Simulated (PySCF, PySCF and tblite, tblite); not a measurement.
**C₃H₄ClN₃: a path driven as a shift of bonds, and NMR exchange**

Aim: the barrier and rate of a shift of bonds in C₃H₄ClN₃ (`Cc1nc(Cl)n[nH]1`), and what it does to NMR lines.

Computed with tblite 0.8.0 (tight binding) and PySCF 2.14.0 (DFT, with response routines of our own); each step states its level. Atoms count from 0 throughout.

### Step 1. The molecule as given

11 atoms, charge 0, multiplicity 1; geometry from: force field or distance geometry start.

Bonds of the start (Å): C0–C1 1.46, C0–H7 1.10, C0–H8 1.09, C0–H9 1.10, C1–N2 1.33, C1–N6 1.37, C3–Cl4 1.70, C3–N5 1.33, N2–C3 1.37, N5–N6 1.34, N6–H10 1.01.

### Step 2. GFN2-xTB relaxation, start minimum

What the job is given:

```
{"job": {"xc": "GFN2-xTB", "basis": "xTB", "kind": "relax"}, "charge": 0, "multiplicity": 1}
C     -1.687800    -0.217000     0.097300
C     -0.227800    -0.115900     0.044200
N      0.668200    -1.009700     0.466700
C      1.859700    -0.401700     0.178000
Cl     3.365000    -1.114300     0.518600
N      1.764000     0.801000    -0.376300
N      0.440700     0.966100    -0.451400
H     -2.110700     0.599800     0.707200
H     -2.112700    -0.154300    -0.908700
H     -2.013100    -1.167100     0.543100
H      0.060000     1.815700    -0.844500
```

Launch:

```console
OMP_NUM_THREADS=1 python ens_run.py task.json out
```

The driver reads the study from task.json and runs its stages one after another.

Standard output:

```text
step      E/eV     max force
  0    -592.77590    1.473
  1    -592.81962    0.849
  2    -592.82723    0.166
  3    -592.82857    0.155
  4    -592.83041    0.163
  5    -592.83179    0.100
  6    -592.83255    0.073
  7    -592.83328    0.081
  8    -592.83383    0.080
  9    -592.83419    0.053
 10    -592.83448    0.053
 11    -592.83482    0.059
 12    -592.83517    0.071
 13    -592.83544    0.055
 14    -592.83561    0.051
 15    -592.83575    0.041
 16    -592.83590    0.047
 17    -592.83602    0.038
 18    -592.83609    0.022
 19    -592.83613    0.017
 20    -592.83615    0.016
 21    -592.83617    0.012
 22    -592.83618    0.010
 23    -592.83618    0.005
 24    -592.83619    0.004
 25    -592.83619    0.002
```

Gain 0.060 eV; displacement 0.03 Å root mean square.

### Step 3. Relaxed scan, to the middle

What the job is given:

```
{"job": {"xc": "GFN2-xTB", "basis": "xTB", "coordinate": [["d", [10, 6], 1], ["d", [10, 5], -1]], "kind": "drive"}, "charge": 0, "multiplicity": 1}
C     -1.690669    -0.220347     0.101704
C     -0.219493    -0.092651     0.040940
N      0.659791    -0.978283     0.452108
C      1.849586    -0.400698     0.182587
Cl     3.316074    -1.143998     0.527008
N      1.760668     0.788481    -0.370334
N      0.433104     0.979719    -0.458253
H     -2.116572     0.580064     0.704776
H     -2.118220    -0.165004    -0.898240
H     -1.941503    -1.177733     0.546963
H      0.072658     1.833121    -0.855221
```

Standard output:

```text
point  coordinate     E/eV
  0     -0.919     -592.76829
  1     -0.794     -592.56691
  2     -0.655     -592.22948
  3     -0.494     -591.75897
  4     -0.283     -591.19503
  5     -0.010     -590.85105
```

The highest point is number 5, 44.2 kcal/mol above the first.

### Step 4. Relaxed scan, from the middle, back

What the job is given:

```
{"job": {"xc": "GFN2-xTB", "basis": "xTB", "coordinate": [["d", [10, 6], 1], ["d", [10, 5], -1]], "kind": "drive"}, "charge": 0, "multiplicity": 1}
C     -1.774205    -0.307076     0.137724
C     -0.320006    -0.069640     0.026390
N      0.619610    -0.921748     0.427129
C      1.772267    -0.330139     0.148266
Cl     3.283104    -0.993691     0.460252
N      1.598848     0.866296    -0.414483
N      0.226111     1.031536    -0.492217
H     -2.234890     0.470933     0.742610
H     -2.233536    -0.284024    -0.848278
H     -1.940744    -1.275739     0.597295
H      1.034478     1.838788    -0.871170
```

Standard output:

```text
point  coordinate     E/eV
  0     -0.234     -591.09289
  1     -0.405     -591.50437
  2     -0.544     -591.90806
  3     -0.659     -592.23992
  4     -0.762     -592.49878
  5     -0.859     -592.68636
  6     -0.949     -592.79821
  7     -1.036     -592.83582
```

### Step 5. Relaxed scan, from the middle, on

job is that of step 4.

Standard output:

```text
point  coordinate     E/eV
  0      0.189     -590.96793
  1      0.380     -591.35374
  2      0.530     -591.77505
  3      0.653     -592.13383
  4      0.760     -592.41110
  5      0.860     -592.61361
  6      0.953     -592.73755
  7      1.041     -592.78396
```

### Step 6. Nudged elastic band, leg 1

What the job is given:

```
{"job": {"xc": "GFN2-xTB", "basis": "xTB", "kind": "neb"}, "charge": 0, "multiplicity": 1}
C     -1.684401    -0.221760     0.093243
C     -0.213489    -0.090838     0.031649
N      0.668010    -0.969182     0.453681
C      1.856463    -0.391795     0.177766
Cl     3.324899    -1.127037     0.531488
N      1.764589     0.790437    -0.389441
N      0.436572     0.977128    -0.480068
H     -2.113608     0.588270     0.680938
H     -2.111072    -0.186543    -0.908026
H     -1.932749    -1.171595     0.555708
H      0.073975     1.824728    -0.887320
```

Standard output:

```text
image   E - E0 / eV
  0       0.0000
  1       0.5853
  2       1.9886
  3       0.5487
  4       0.0526
  5       0.0461
  6       0.0403
```

The highest point is number 2, 45.9 kcal/mol above the first.

### Step 7. Saddle search, leg 1

What the job is given:

```
{"job": {"xc": "GFN2-xTB", "basis": "xTB", "kind": "saddle"}, "charge": 0, "multiplicity": 1}
C     -1.777581    -0.312696     0.149028
C     -0.323541    -0.078169     0.039574
N      0.623937    -0.921550     0.443314
C      1.770904    -0.324527     0.157210
Cl     3.284455    -0.984266     0.470287
N      1.585899     0.869682    -0.410281
N      0.211737     1.024075    -0.483850
H     -2.233620     0.474149     0.746590
H     -2.230199    -0.293535    -0.840537
H     -1.950531    -1.276715     0.615274
H      1.038539     1.823551    -0.886609
```

Standard output:

```text
step      E/eV     max force
  0    -590.84762   0.0543
  1    -590.84854   0.0045
  2    -590.84873   0.0195
  3    -590.84875   0.0120
  4    -590.84938   0.0522
  5    -590.84894   0.0085
  6    -590.84932   0.0136
  7    -590.84973   0.0232
  8    -590.85020   0.0276
  9    -590.85077   0.0354
 10    -590.85159   0.0582
 11    -590.85263   0.0311
 12    -590.85371   0.0414
 13    -590.85444   0.0312
 14    -590.85429   0.0844
 15    -590.85466   0.0230
 16    -590.85489   0.0090
 17    -590.85517   0.0307
 18    -590.85502   0.0042
 19    -590.72957   1.5391
 20    -590.84882   0.3769
 21    -590.85372   0.0710
 22    -590.85388   0.0051
 23    -590.85388   0.0022
 24    -590.73294   1.5313
 25    -590.85069   0.3671
 26    -590.85547   0.0691
 27    -590.85566   0.0073
 28    -590.85590   0.0433
 29    -590.85608   0.0324
 30    -590.85583   0.0051
 31    -590.85607   0.0136
 32    -590.85632   0.0153
 33    -590.85658   0.0153
 34    -590.85684   0.0162
 35    -590.85721   0.0157
 36    -590.85762   0.0497
 37    -590.85742   0.0060
 38    -590.85770   0.0157
 39    -590.85797   0.0185
 40    -590.85825   0.0103
 41    -590.85856   0.0314
 42    -590.85840   0.0045
 43    -590.85859   0.0101
 44    -590.85877   0.0118
 45    -590.85896   0.0062
 46    -590.85917   0.0196
 47    -590.85938   0.0226
 48    -590.85956   0.0227
 49    -590.85971   0.0227
 50    -590.85988   0.0224
 51    -590.85996   0.0226
 52    -590.86001   0.0112
 53    -590.86004   0.0091
 54    -590.86005   0.0051
 55    -590.86005   0.0014
lowest wavenumbers (cm-1): -1672.1 51.4 170.0 218.2 243.2 325.9
```

Point group C1; 1 imaginary mode, 1672i cm⁻¹, carried by H10. Steps downhill from it reached both ends.

### Step 8. DFT refinement, start: PBE0-D3(BJ)/def2-SVP

What the job is given:

```
{"job": {"xc": "PBE0", "basis": "def2-SVP", "kind": "refine"}, "charge": 0, "multiplicity": 1}
C     -1.690669    -0.220347     0.101704
C     -0.219493    -0.092651     0.040940
N      0.659791    -0.978283     0.452108
C      1.849586    -0.400698     0.182587
Cl     3.316074    -1.143998     0.527008
N      1.760668     0.788481    -0.370334
N      0.433104     0.979719    -0.458253
H     -2.116572     0.580064     0.704776
H     -2.118220    -0.165004    -0.898240
H     -1.941503    -1.177733     0.546963
H      0.072658     1.833121    -0.855221
```

Standard output:

```text
step      E/eV     max force
  0    -20146.34705   1.1698
  1    -20146.37876   0.3040
  2    -20146.38005   0.0200
  3    -20146.38006   0.0054
```

Run time: 24 s. Hardware: 1 thread of AMD EPYC 9R14, shared host.

Gain 0.033 eV; displacement 0.02 Å root mean square.

**DFT refinement, saddle of leg 1: PBE0-D3(BJ)/def2-SVP**

What the job is given:

```
{"job": {"xc": "PBE0", "basis": "def2-SVP", "kind": "refine"}, "charge": 0, "multiplicity": 1}
C     -1.775036    -0.281333     0.180350
C     -0.322059    -0.034331     0.071966
N      0.619763    -0.830374     0.580244
C      1.765452    -0.262972     0.232355
Cl     3.281310    -0.891471     0.596219
N      1.597727     0.890627    -0.415126
N      0.205421     1.035074    -0.521744
H     -2.041066    -0.434711     1.223438
H     -2.323129     0.564561    -0.223217
H     -2.034507    -1.184678    -0.368740
H      1.024169     1.439524    -1.308057
```

Standard output:

```text
step      E/eV     max force
  0    -20143.84326   1.0320
  1    -20143.95495   0.4279
  2    -20144.01303   0.3019
  3    -20144.03566   0.2585
  4    -20144.03830   0.0716
  5    -20144.03689   0.1907
  6    -20144.03862   0.0263
  7    -20144.03883   0.0241
  8    -20144.03913   0.0888
  9    -20144.03924   0.0228
 10    -20144.03951   0.0567
 11    -20144.03944   0.0086
```

Wall time 68 s (1 thread of AMD EPYC 9R14, shared host).

The energy fell by 0.196 eV, and the atoms moved 0.11 Å (root mean square).

**DFT refinement, end: PBE0-D3(BJ)/def2-SVP**

What the job is given:

```
{"job": {"xc": "PBE0", "basis": "def2-SVP", "kind": "refine"}, "charge": 0, "multiplicity": 1}
C     -1.843961    -0.360451     0.184135
C     -0.409671    -0.047938     0.007710
N      0.580015    -0.762766     0.608349
C      1.673393    -0.175096     0.202173
Cl     3.258471    -0.592667     0.598229
N      1.377027     0.860346    -0.615270
N      0.041197     0.936682    -0.735870
H     -2.106490    -0.301184     1.238088
H     -2.438712     0.345670    -0.386416
H     -2.043738    -1.374487    -0.155279
H      1.987108     1.507066    -1.089349
```

Standard output:

```text
step      E/eV     max force
  0    -20146.33342   0.9400
  1    -20146.36009   0.2576
  2    -20146.36104   0.0170
  3    -20146.36099   0.0205
  4    -20146.36107   0.0081
```

Run time: 29 s. Hardware: 1 thread of AMD EPYC 9R14, shared host.

The energy fell by 0.028 eV, and the atoms moved 0.02 Å (root mean square).

### Step 9. Shieldings, start: PBE/pcSseg-1 in dichloromethane

What the job is given:

```
{"job": {"kind": "nmr", "xc": "PBE", "basis": "pcSseg-1", "solvent": "dichloromethane", "pop": false}, "charge": 0, "multiplicity": 1}
C     -1.695470    -0.212997     0.099295
C     -0.216818    -0.093676     0.041426
N      0.662376    -0.984245     0.460009
C      1.845114    -0.395779     0.182741
Cl     3.340644    -1.136938     0.529710
N      1.775407     0.793344    -0.376594
N      0.449943     0.969429    -0.458923
H     -2.140076     0.578521     0.722110
H     -2.145318    -0.151586    -0.903491
H     -1.948529    -1.185303     0.537591
H      0.078153     1.821898    -0.859838
```

Standard output:

```text
coarse grid: 10552 points
cycle   1  E = -740.5231674435  dE =  1.162e+00  |g| = 5.039e-01  |ddm| = 3.300e+00
cycle   2  E = -740.4088198004  dE =  1.143e-01  |g| = 8.834e-01  |ddm| = 1.151e+00
cycle   3  E = -740.5770101421  dE = -1.682e-01  |g| = 1.478e-01  |ddm| = 7.258e-01
cycle   4  E = -740.5811351899  dE = -4.125e-03  |g| = 5.109e-02  |ddm| = 1.265e-01
cycle   5  E = -740.5816352737  dE = -5.001e-04  |g| = 2.099e-02  |ddm| = 5.112e-02
cycle   6  E = -740.5817320457  dE = -9.677e-05  |g| = 6.885e-03  |ddm| = 2.016e-02
cycle   7  E = -740.5817410753  dE = -9.030e-06  |g| = 2.594e-03  |ddm| = 6.651e-03
final grid: 99840 points
cycle   8  E = -740.6297298072  dE = -3.624e-05  |g| = 1.134e-02  |ddm| = 3.535e-02
cycle   9  E = -740.6296683601  dE =  6.145e-05  |g| = 1.942e-02  |ddm| = 2.605e-02
cycle  10  E = -740.6297555967  dE = -8.724e-05  |g| = 4.818e-03  |ddm| = 1.851e-02
cycle  11  E = -740.6297606143  dE = -5.018e-06  |g| = 9.936e-04  |ddm| = 4.386e-03
cycle  12  E = -740.6297608094  dE = -1.952e-07  |g| = 3.560e-04  |ddm| = 1.016e-03
cycle  13  E = -740.6297608381  dE = -2.868e-08  |g| = 7.122e-05  |ddm| = 2.980e-04
cycle  14  E = -740.6297608392  dE = -1.051e-09  |g| = 1.914e-05  |ddm| = 7.603e-05
cycle  15  E = -740.6297608392  dE = -6.321e-11  |g| = 9.089e-06  |ddm| = 1.936e-05
converged SCF energy = -740.6297608392

GIAO shielding tensors (ppm)
atom      isotropic    diamagn.    paramagn.     s11        s22        s33       span
  0 C      167.194     246.129     -78.935    153.686    159.177    188.719     35.033
  1 C       25.936     254.723    -228.788    -24.324     -0.644    102.774    127.098
  2 N      -15.609     331.892    -347.501   -147.220    -78.615    179.008    326.228
  3 C       23.842     255.271    -231.429    -44.819     50.550     65.796    110.615
  4 Cl     739.602    1144.883    -405.281    523.375    663.988   1031.442    508.068
  5 N      -46.003     327.374    -373.377   -232.268    -55.467    149.725    381.992
  6 N       34.594     326.294    -291.700    -68.668     62.257    110.192    178.859
  7 H       28.693      27.435       1.258     24.516     26.726     34.837     10.321
  8 H       28.698      27.465       1.233     24.478     26.806     34.810     10.332
  9 H       28.680      27.453       1.227     23.779     28.014     34.247     10.468
 10 H       21.547      32.734     -11.187     16.347     23.222     25.072      8.725
```

Run time: 8.1 s. Hardware: 1 thread of AMD EPYC 9R14, shared host.

In short: HOMO -6.32 eV, LUMO -1.04 eV; dipole 5.88 D.

### Step 10. Shieldings, saddle of leg 1: PBE/pcSseg-1 in dichloromethane

What the job is given:

```
{"job": {"kind": "nmr", "xc": "PBE", "basis": "pcSseg-1", "solvent": "dichloromethane", "pop": false}, "charge": 0, "multiplicity": 1}
C     -1.767975    -0.271583     0.163488
C     -0.309753    -0.004514     0.098815
N      0.633114    -0.829481     0.566884
C      1.765382    -0.227450     0.232971
Cl     3.307103    -0.884914     0.518574
N      1.616979     0.981460    -0.318515
N      0.194593     1.131095    -0.410318
H     -2.072429    -0.459369     1.203060
H     -2.330308     0.584149    -0.228585
H     -2.018977    -1.170440    -0.418642
H      0.980315     1.160964    -1.360042
```

Standard output:

```text
coarse grid: 10552 points
cycle   1  E = -740.4364042317  dE =  1.156e+00  |g| = 5.118e-01  |ddm| = 3.282e+00
cycle   2  E = -740.3225925585  dE =  1.138e-01  |g| = 8.734e-01  |ddm| = 1.079e+00
cycle   3  E = -740.4906842244  dE = -1.681e-01  |g| = 1.787e-01  |ddm| = 7.240e-01
cycle   4  E = -740.4971555066  dE = -6.471e-03  |g| = 6.068e-02  |ddm| = 1.704e-01
cycle   5  E = -740.4977877659  dE = -6.323e-04  |g| = 2.810e-02  |ddm| = 5.812e-02
cycle   6  E = -740.4979490505  dE = -1.613e-04  |g| = 7.142e-03  |ddm| = 2.334e-02
cycle   7  E = -740.4979599327  dE = -1.088e-05  |g| = 1.767e-03  |ddm| = 6.455e-03
cycle   8  E = -740.4979603463  dE = -4.135e-07  |g| = 1.116e-03  |ddm| = 2.021e-03
final grid: 99840 points
cycle   9  E = -740.5475088686  dE = -4.322e-05  |g| = 1.079e-02  |ddm| = 3.476e-02
cycle  10  E = -740.5474671946  dE =  4.167e-05  |g| = 1.700e-02  |ddm| = 2.380e-02
cycle  11  E = -740.5475324607  dE = -6.527e-05  |g| = 3.864e-03  |ddm| = 1.605e-02
cycle  12  E = -740.5475356631  dE = -3.202e-06  |g| = 1.006e-03  |ddm| = 3.443e-03
cycle  13  E = -740.5475358679  dE = -2.048e-07  |g| = 3.217e-04  |ddm| = 9.900e-04
cycle  14  E = -740.5475358891  dE = -2.124e-08  |g| = 8.114e-05  |ddm| = 2.641e-04
cycle  15  E = -740.5475358905  dE = -1.431e-09  |g| = 1.554e-05  |ddm| = 8.098e-05
cycle  16  E = -740.5475358906  dE = -3.456e-11  |g| = 9.690e-06  |ddm| = 1.912e-05
converged SCF energy = -740.5475358906

GIAO shielding tensors (ppm)
atom      isotropic    diamagn.    paramagn.     s11        s22        s33       span
  0 C      163.835     245.744     -81.909    148.601    157.679    185.225     36.624
  1 C        1.970     255.483    -253.513    -64.781    -21.157     91.850    156.630
  2 N      -55.580     331.218    -386.798   -219.180   -127.014    179.453    398.634
  3 C       11.361     254.678    -243.317    -61.026     44.645     50.464    111.490
  4 Cl     703.208    1144.887    -441.679    436.220    693.525    979.879    543.659
  5 N      -16.852     328.763    -345.615   -154.357    -46.399    150.201    304.557
  6 N      -25.516     326.113    -351.629   -161.538    -54.439    139.429    300.967
  7 H       28.433      26.927       1.506     24.332     26.852     34.116      9.784
  8 H       28.598      27.777       0.821     24.051     28.019     33.724      9.674
  9 H       28.602      27.323       1.279     24.637     26.661     34.508      9.871
 10 H       17.588      26.002      -8.414      4.763     22.305     25.694     20.931
```

Wall time 11 s (1 thread of AMD EPYC 9R14, shared host).

In short: HOMO -6.76 eV, LUMO -1.53 eV; dipole 2.72 D.

Orbitals, density, ELF and potential are computed afterwards from the orbital file.

Frontier orbitals at PBE/pcSseg-1, with the share of their density that lies nearest to each atom:

| orbital | energy (eV) | lies on |
| --- | --- | --- |
| HOMO | -6.76 | N5, N6 about 21 % each; Cl4 22 %; C1, C3 about 13 % each |
| LUMO | -1.53 | C3 24 %; N5, N6 about 21 % each; C1 17 % |

ELF in a plane through or near 8 of the atoms.

Values, 10 rows by 14 columns:
```
0.00 0.00 0.00 0.00 0.00 0.00 0.00 0.00 0.00 0.00 0.00 0.00 0.00 0.00
0.00 0.00 0.00 0.00 0.00 0.00 0.01 0.01 0.00 0.00 0.00 0.00 0.00 0.00
0.00 0.00 0.00 0.01 0.23 0.09 0.32 0.71 0.11 0.00 0.00 0.00 0.00 0.00
0.00 0.00 0.00 0.32 0.89 0.64 0.78 0.89 0.08 0.73 0.97 0.02 0.00 0.00
0.00 0.00 0.05 0.04 0.71 0.39 0.62 0.85 0.24 0.98 0.99 0.20 0.00 0.00
0.00 0.23 0.83 0.74 0.54 0.13 0.59 0.16 0.92 0.50 0.37 0.03 0.00 0.00
0.00 0.21 0.85 0.72 0.77 0.63 0.53 0.69 0.09 0.75 0.51 0.02 0.00 0.00
0.00 0.05 0.62 0.90 0.68 0.14 0.94 0.83 0.01 0.11 0.07 0.00 0.00 0.00
0.00 0.00 0.13 0.49 0.28 0.00 0.29 0.13 0.00 0.00 0.00 0.00 0.00 0.00
0.00 0.00 0.00 0.00 0.00 0.00 0.00 0.00 0.00 0.00 0.00 0.00 0.00 0.00
```
The map spans 11.7 Å across and 8.5 Å up, centred on the molecule. Atoms in the plane (x, y in Å): C0 (1.8, -0.2), C1 (0.3, 0.0), N2 (-0.6, -1.0), C3 (-1.7, -0.4), Cl4 (-3.2, -1.2), N5 (-1.7, 0.9), N6 (-0.3, 1.1), H8 (2.3, 0.8).

log10 of the density (e/Å³) in the same plane.

Ten even steps from ' ' (-4.0) to '@' (1.9):
```
                                                        
                                                        
                  ......::::....                        
              ..::::::--------::::..                    
            ::----==============--::........            
          ..--====++++++****++++==------::::..          
        ..::--==++******####**++==========--::..        
      ....::==++**########%%##**++++++**++==::..        
    ..::----==++**############**++****##**==--..        
  ..::--======++**####****######****##****==--::        
  ::--==++********@@##****##########%%**++==--::        
..::--++**####################******##**++==--..        
..::--++**##@@##******##@@##**++++++**++++--::..        
  ::--++**######**++++**##****============--::..        
  ::--==++******++====++++++++==----------::..          
  ..::--==++++++====--========--::::::::....            
    ..::--======----::------::::........                
      ..::::--::::............                          
          ........                                      
                                                        
```
The map spans 11.7 Å across and 8.5 Å up, centred on the molecule. Atoms in the plane (x, y in Å): C0 (1.8, -0.2), C1 (0.3, 0.0), N2 (-0.6, -1.0), C3 (-1.7, -0.4), Cl4 (-3.2, -1.2), N5 (-1.7, 0.9), N6 (-0.3, 1.1), H8 (2.3, 0.8).

On the surface of density 0.002 e/bohr³ the electrostatic potential runs from -1.48 V near N2 to 2.21 V near H10.

(Continued in part 2 of 2.)
